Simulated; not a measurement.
# Al2O3: a point defect seen from the nuclei (Ba on an Al site)

Computed with an electronic-structure code (DFT, PBE, plane-wave PAW, default files, scalar-relativistic, as far as a step names no other, unless a step's input says otherwise).

## Step 1: The starting structure

It takes space group P1 (No. 1, triclinic). Conventional cell: a = 6.953 Å, b = 6.953 Å, c = 8.588 Å, α = 113.17°, β = 113.17°, γ = 91.61°. Ba (site symmetry 1) has 6 O at 1.87 to 2.03 Å as nearest neighbours. Around Al (site symmetry 1) lie 6 O at 1.87 to 2.03 Å.

As a file:

```cif
data_structure
_symmetry_space_group_name_H-M 'P1'
_symmetry_Int_Tables_number 1
_cell_length_a 6.9532
_cell_length_b 6.9532
_cell_length_c 8.5884
_cell_angle_alpha 113.166
_cell_angle_beta 113.166
_cell_angle_gamma 91.614
_cell_volume 342.64
loop_
_atom_site_label
_atom_site_type_symbol
_atom_site_symmetry_multiplicity
_atom_site_Wyckoff_symbol
_atom_site_fract_x
_atom_site_fract_y
_atom_site_fract_z
_atom_site_occupancy
Ba1 Ba 1 a 0.66347 0.69398 0.60960 1
Al1 Al 1 a 0.16347 0.19398 0.60960 1
Al2 Al 1 a 0.33438 0.80386 0.39040 1
Al3 Al 1 a 0.83438 0.30386 0.39039 1
Al4 Al 1 a 0.55602 0.08653 0.89039 1
Al5 Al 1 a 0.05602 0.58653 0.89040 1
Al6 Al 1 a 0.94614 0.91562 0.10960 1
Al7 Al 1 a 0.44614 0.41562 0.10960 1
Al8 Al 1 a 0.83653 0.80602 0.39040 1
Al9 Al 1 a 0.33653 0.30602 0.39040 1
Al10 Al 1 a 0.16562 0.69614 0.60960 1
Al11 Al 1 a 0.66562 0.19614 0.60961 1
Al12 Al 1 a 0.94398 0.41347 0.10961 1
Al13 Al 1 a 0.44398 0.91347 0.10961 1
Al14 Al 1 a 0.55386 0.58438 0.89040 1
Al15 Al 1 a 0.05386 0.08438 0.89040 1
O1 O 1 a 0.56850 0.67048 0.34600 1
O2 O 1 a 0.06850 0.17048 0.34600 1
O3 O 1 a 0.57448 0.97250 0.65400 1
O4 O 1 a 0.07448 0.47250 0.65400 1
O5 O 1 a 0.07952 0.68150 0.15400 1
O6 O 1 a 0.57952 0.18150 0.15400 1
O7 O 1 a 0.27750 0.17552 0.84600 1
O8 O 1 a 0.77750 0.67552 0.84600 1
O9 O 1 a 0.93150 0.82952 0.65400 1
O10 O 1 a 0.43150 0.32952 0.65400 1
O11 O 1 a 0.92552 0.52750 0.34600 1
O12 O 1 a 0.42552 0.02750 0.34600 1
O13 O 1 a 0.42048 0.81850 0.84600 1
O14 O 1 a 0.92048 0.31850 0.84600 1
O15 O 1 a 0.22250 0.32448 0.15400 1
O16 O 1 a 0.72250 0.82448 0.15400 1
O17 O 1 a 0.85030 0.10030 0.00000 1
O18 O 1 a 0.35030 0.60030 0.00000 1
O19 O 1 a 0.14970 0.89970 0.50000 1
O20 O 1 a 0.64970 0.39970 0.50000 1
O21 O 1 a 0.14970 0.89970 0.00000 1
O22 O 1 a 0.64970 0.39970 0.00000 1
O23 O 1 a 0.35030 0.60030 0.50000 1
O24 O 1 a 0.85030 0.10030 0.50000 1
```

Atom 1 is the impurity.

## Step 2: Gradients at the starting positions

The input, input.yaml:

```yaml
crystal:
  lattice:
    - [0.0, 4.846933, 4.985404]
    - [7.089941, 0.0, 4.985404]
    - [7.089941, 4.846933, 0.0]
  atoms:
    - { symbol: Ba, position: [0.9461355, 0.0843785, 0.3060165] }
    - { symbol: Al, position: [0.4461355, 0.5843785, 0.8060165] }
    - { symbol: Al, position: [0.0560165, 0.4134695, 0.1961355] }
    - { symbol: Al, position: [0.5560165, 0.9134695, 0.6961355] }
    - { symbol: Al, position: [0.3343785, 0.1961355, 0.9134695] }
    - { symbol: Al, position: [0.8343785, 0.6961355, 0.4134695] }
    - { symbol: Al, position: [0.1634695, 0.8060165, 0.0843785] }
    - { symbol: Al, position: [0.6634695, 0.3060165, 0.5843785] }
    - { symbol: Al, position: [0.5538645, 0.4156215, 0.1939835] }
    - { symbol: Al, position: [0.0538645, 0.9156215, 0.6939835] }
    - { symbol: Al, position: [0.4439835, 0.0865305, 0.3038645] }
    - { symbol: Al, position: [0.9439835, 0.5865305, 0.8038645] }
    - { symbol: Al, position: [0.1656215, 0.3038645, 0.5865305] }
    - { symbol: Al, position: [0.6656215, 0.8038645, 0.0865305] }
    - { symbol: Al, position: [0.3365305, 0.6939835, 0.4156215] }
    - { symbol: Al, position: [0.8365305, 0.1939835, 0.9156215] }
    - { symbol: O, position: [0.7774975, 0.3244785, 0.3295235] }
    - { symbol: O, position: [0.2774975, 0.8244785, 0.8295235] }
    - { symbol: O, position: [0.0795235, 0.3185005, 0.0274975] }
    - { symbol: O, position: [0.5795235, 0.8185005, 0.5274975] }
    - { symbol: O, position: [0.0744785, 0.5274975, 0.3185005] }
    - { symbol: O, position: [0.5744785, 0.0274975, 0.8185005] }
    - { symbol: O, position: [0.5685005, 0.3295235, 0.8244785] }
    - { symbol: O, position: [0.0685005, 0.8295235, 0.3244785] }
    - { symbol: O, position: [0.7225025, 0.1755215, 0.1704765] }
    - { symbol: O, position: [0.2225025, 0.6755215, 0.6704765] }
    - { symbol: O, position: [0.4204765, 0.1814995, 0.4725025] }
    - { symbol: O, position: [0.9204765, 0.6814995, 0.9725025] }
    - { symbol: O, position: [0.4255215, 0.9725025, 0.1814995] }
    - { symbol: O, position: [0.9255215, 0.4725025, 0.6814995] }
    - { symbol: O, position: [0.9314995, 0.1704765, 0.6755215] }
    - { symbol: O, position: [0.4314995, 0.6704765, 0.1755215] }
    - { symbol: O, position: [0.149702, 0.100298, 0.899702] }
    - { symbol: O, position: [0.649702, 0.600298, 0.399702] }
    - { symbol: O, position: [0.350298, 0.399702, 0.100298] }
    - { symbol: O, position: [0.850298, 0.899702, 0.600298] }
    - { symbol: O, position: [0.850298, 0.899702, 0.100298] }
    - { symbol: O, position: [0.350298, 0.399702, 0.600298] }
    - { symbol: O, position: [0.149702, 0.100298, 0.399702] }
    - { symbol: O, position: [0.649702, 0.600298, 0.899702] }
total_charge: -1
kpoints:
  mp_grid: { grid: [3, 3, 3] }
scf:
  occupations: { method: fermi_dirac, width: 0.01 }
hamiltonian:
  xc: pbe
  pseudopotentials: { kind: paw }
output:
  forces: true
  stress: true
  populations: true
  efg:
    quadrupole_moments_barn: { Ba: 0.236, Al: 0.1466, O: -0.02558 }
    contact_densities: true
```

Launch:

```
> dft run input.yaml --threads 1 --pin off --max-ram 3072MiB --backend cpu --events-out ev --progress --plain --runs-dir out
```

Q: Estimate wall time and peak memory on 1 thread of Intel Xeon Platinum 8488C (Sapphire Rapids), shared host.

About 92 s, with a peak of 1.1 GiB.
